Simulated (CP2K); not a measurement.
# PM3 run of C2H6Cl2Si (dichlorodimethylsilane)

What is the energy change on altering one bond length of C2H6Cl2Si (dichlorodimethylsilane) at PM3? 

The calculation is run with CP2K 2026.2.

3 further runs of the same task are left out: 1 that didn't finish, 2 set aside as unsound or not needed.

**1. The structure to begin with**

C2H6Cl2Si: 11 atoms, total charge 0, spin state singlet. SMILES: `C[Si](C)(Cl)Cl`. Geometry: relaxed at PBE0-D4/def2-TZVP.

Bond lengths: C1–Si2 1.851 Å, Si2–C3 1.851 Å, Si2–Cl4 2.058 Å, Si2–Cl5 2.058 Å, C1–H6 1.093 Å, C1–H7 1.091 Å, C1–H8 1.093 Å, C3–H9 1.093 Å, C3–H10 1.091 Å, C3–H11 1.093 Å. Some angles: C1–Si2–C3 114.5°, C1–Si2–Cl4 108.6°, C1–Si2–Cl5 108.6°, C3–Si2–Cl4 108.6°, C3–Si2–Cl5 108.6°, Cl4–Si2–Cl5 107.7°, Si2–C1–H6 110.3°, Si2–C1–H7 110.5°, Si2–C1–H8 110.3°, Si2–C3–H9 110.3°.

**2. A single-point energy at PM3**

File calc.inp:

```
&FORCE_EVAL
 METHOD QS
 &DFT
  &QS
   METHOD PM3
   EPS_DEFAULT 1.0E-10
   &SE
    &COULOMB
     CUTOFF [angstrom] 50
     RC_RANGE [angstrom] 0
    &END COULOMB
    &EXCHANGE
     CUTOFF [angstrom] 50
     RC_RANGE [angstrom] 0
    &END EXCHANGE
   &END SE
  &END QS
  &POISSON
   PERIODIC NONE
   POISSON_SOLVER ANALYTIC
  &END POISSON
  &SCF
   SCF_GUESS ATOMIC
   EPS_SCF 1.0E-07
   MAX_SCF 100
   ADDED_MOS 2
   &DIAGONALIZATION
    ALGORITHM STANDARD
   &END DIAGONALIZATION
   &MIXING
    METHOD DIRECT_P_MIXING
    ALPHA 0.4
   &END MIXING
  &END SCF
  &PRINT
   &MOMENTS
    PERIODIC F
    REFERENCE COM
    MAX_MOMENT 1
   &END MOMENTS
   &MO ON
    ENERGIES T
    OCCUPATION_NUMBERS T
    NDIGITS 6
    &EACH
     QS_SCF 0
    &END EACH
    ADD_LAST NUMERIC
   &END MO
   &HIRSHFELD OFF
   &END HIRSHFELD
  &END PRINT
 &END DFT
 &SUBSYS
  &CELL
   ABC 20.5 20.1 20
   PERIODIC NONE
  &END CELL
  &COORD
   C     -1.474780     0.260330     0.569630
   Si     0.049440     0.400780    -0.470390
   C      1.413930    -0.753620     0.009340
   Cl    -0.457830     0.039560    -2.432040
   Cl     0.750400     2.332220    -0.351670
   H     -1.240880     0.476080     1.614990
   H     -2.234960     0.966850     0.231850
   H     -1.886320    -0.749770     0.503510
   H      1.724400    -0.565080     1.039920
   H      2.278000    -0.616910    -0.643230
   H      1.078600    -1.790430    -0.071900
  &END COORD
  &TOPOLOGY
   &CENTER_COORDINATES
   &END CENTER_COORDINATES
  &END TOPOLOGY
 &END SUBSYS
&END FORCE_EVAL

&GLOBAL
 PROJECT_NAME calc
 RUN_TYPE ENERGY
 PRINT_LEVEL MEDIUM
&END GLOBAL
```

Started as:

```console
$ OMP_NUM_THREADS=1 cp2k.psmp -i calc.inp -o calc.out
```

What it wrote:

```text
CP2K| version string:                                       CP2K version 2026.2
[...]
 GLOBAL| Method name                                                        CP2K
[...]
 GLOBAL| Run type                                                         ENERGY
[...]
                             - Atoms:                                         11
[...]
                             - Spherical basis functions:                     26
[...]
 Number of electrons:                                                         32
[...]
     1 P_Mix/Diag. 0.40E+00    0.0     0.80293084       -31.9145007835 -3.19E+01
[...]
    19 DIIS/Diag.  0.41E-07    0.0     0.00000005       -38.1947513163  2.84E-14
  *** SCF run converged in    19 steps ***
  Core-core repulsion energy [eV]:                           2069.52754792211726
  Core Hamiltonian energy [eV]:                             -1555.00630026560543
  Two-electron integral energy [eV]:                        -3107.70657405781958
  Electronic energy [eV]:                                   -3108.85958729451522
  Total energy [eV]:                                        -1039.33203937239819
  Atomic reference energy [eV]:                              1034.66947610381703
  Heat of formation [kcal/mol]:                              -107.52127179325808
[...]
 SE_DIPOLE| Moment [Debye]          0.26819485       2.17430837      -2.55191854
 SE_DIPOLE| Derivative [a.u.]       0.00000000       0.00000000       0.00000000
 ENERGY| Total FORCE_EVAL ( QS ) energy [hartree]            -38.194751316257737
[...]
```

Run time: 0.28 s. Hardware: 1 thread of Arm Neoverse V1, shared host.

**3. The distorted shape, same level**

File run.inp:

```
&FORCE_EVAL
    METHOD QUICKSTEP
    &DFT
        &QS
            METHOD PM3
            EPS_DEFAULT 1.0E-10
            &SE
                &COULOMB
                    CUTOFF [angstrom] 50
                    RC_RANGE [angstrom] 0
                &END
                &EXCHANGE
                    CUTOFF [angstrom] 50
                    RC_RANGE [angstrom] 0
                &END
            &END
        &END
        &POISSON
            PERIODIC NONE
            POISSON_SOLVER ANALYTIC
        &END
        &SCF
            SCF_GUESS ATOMIC
            EPS_SCF 1.0E-07
            MAX_SCF 100
            ADDED_MOS 2
            &DIAGONALIZATION
                ALGORITHM STANDARD
            &END
            &MIXING
                METHOD DIRECT_P_MIXING
                ALPHA 0.4
            &END
        &END
        &PRINT
            &MOMENTS
                PERIODIC F
                REFERENCE COM
                MAX_MOMENT 1
            &END
            &MO ON
                ENERGIES T
                OCCUPATION_NUMBERS T
                NDIGITS 6
                &EACH
                    QS_SCF 0
                &END
                ADD_LAST NUMERIC
            &END
            &HIRSHFELD OFF
            &END
        &END
    &END
    &SUBSYS
        &CELL
            ABC 20.5 21.1 20
            PERIODIC NONE
        &END
        &COORD
            C     -1.825262    -0.705394     0.510270
            Si    -0.301042    -0.564944    -0.529750
            C      1.063448    -1.719344    -0.050020
            Cl    -0.808312    -0.926164    -2.491400
            Cl     0.750400     2.332220    -0.351670
            H     -1.591362    -0.489644     1.555630
            H     -2.585442     0.001126     0.172490
            H     -2.236802    -1.715494     0.444150
            H      1.373918    -1.530804     0.980560
            H      1.927518    -1.582634    -0.702590
            H      0.728118    -2.756154    -0.131260
        &END
        &TOPOLOGY
            &CENTER_COORDINATES
            &END
        &END
    &END
&END

&GLOBAL
    PROJECT_NAME run
    RUN_TYPE ENERGY
    PRINT_LEVEL MEDIUM
&END
```

Started as:

```console
$ OMP_NUM_THREADS=1 cp2k.psmp -i run.inp > run.out 2>&1
```

What it wrote:

```text
CP2K| version string:                                       CP2K version 2026.2
[...]
 GLOBAL| Method name                                                        CP2K
[...]
 GLOBAL| Run type                                                         ENERGY
[...]
                             - Atoms:                                         11
[...]
                             - Spherical basis functions:                     26
[...]
 Number of electrons:                                                         32
[...]
     1 P_Mix/Diag. 0.40E+00    0.0     0.80114268       -32.0123500410 -3.20E+01
[...]
    28 DIIS/Diag.  0.57E-07    0.0     0.00000009       -38.0965594481 -7.11E-15
  *** SCF run converged in    28 steps ***
  Core-core repulsion energy [eV]:                           1914.64075685175590
  Core Hamiltonian energy [eV]:                             -1553.93620337404809
  Two-electron integral energy [eV]:                        -2794.72931246574535
  Electronic energy [eV]:                                   -2951.30085960692077
  Total energy [eV]:                                        -1036.66010275516487
  Atomic reference energy [eV]:                              1034.66947610381703
  Heat of formation [kcal/mol]:                               -45.90494474590020
[...]
 SE_DIPOLE| Moment [Debye]          1.79788724       6.22738490      -1.99987954
 SE_DIPOLE| Derivative [a.u.]       0.00000000       0.00000000       0.00000000
 ENERGY| Total FORCE_EVAL ( QS ) energy [hartree]            -38.096559448055878
[...]
```

Run time: 0.31 s. Hardware: 1 thread of Arm Neoverse V1, shared host.

**4. Results**

Level: PM3.

| quantity | value |
| --- | --- |
| first shape: total energy | -38.19475 Eh |
| first shape: dipole moment | 3.36 D |
| first shape: HOMO energy | -10.23 eV |
| first shape: LUMO energy | -0.47 eV |
| first shape: HOMO–LUMO gap | 9.77 eV |
| first shape: heat of formation | -107.5 kcal/mol |
| distorted shape: total energy | -38.09656 Eh |
| distorted shape: dipole moment | 6.78 D |
| distorted shape: HOMO energy | -9.30 eV |
| distorted shape: LUMO energy | -2.42 eV |
| distorted shape: HOMO–LUMO gap | 6.88 eV |
| distorted shape: heat of formation | -45.9 kcal/mol |
| energy change with the Si2–Cl5 bond stretched from 2.058 to 3.087 Å | 2.672 eV |

In words: With the Si2–Cl5 bond stretched from 2.058 to 3.087 Å the energy rises by 2.67 eV (258 kJ/mol). The first shape isn't relaxed at this level, so the change isn't measured from a minimum. A restricted reference can't describe the breaking bond well at this length.
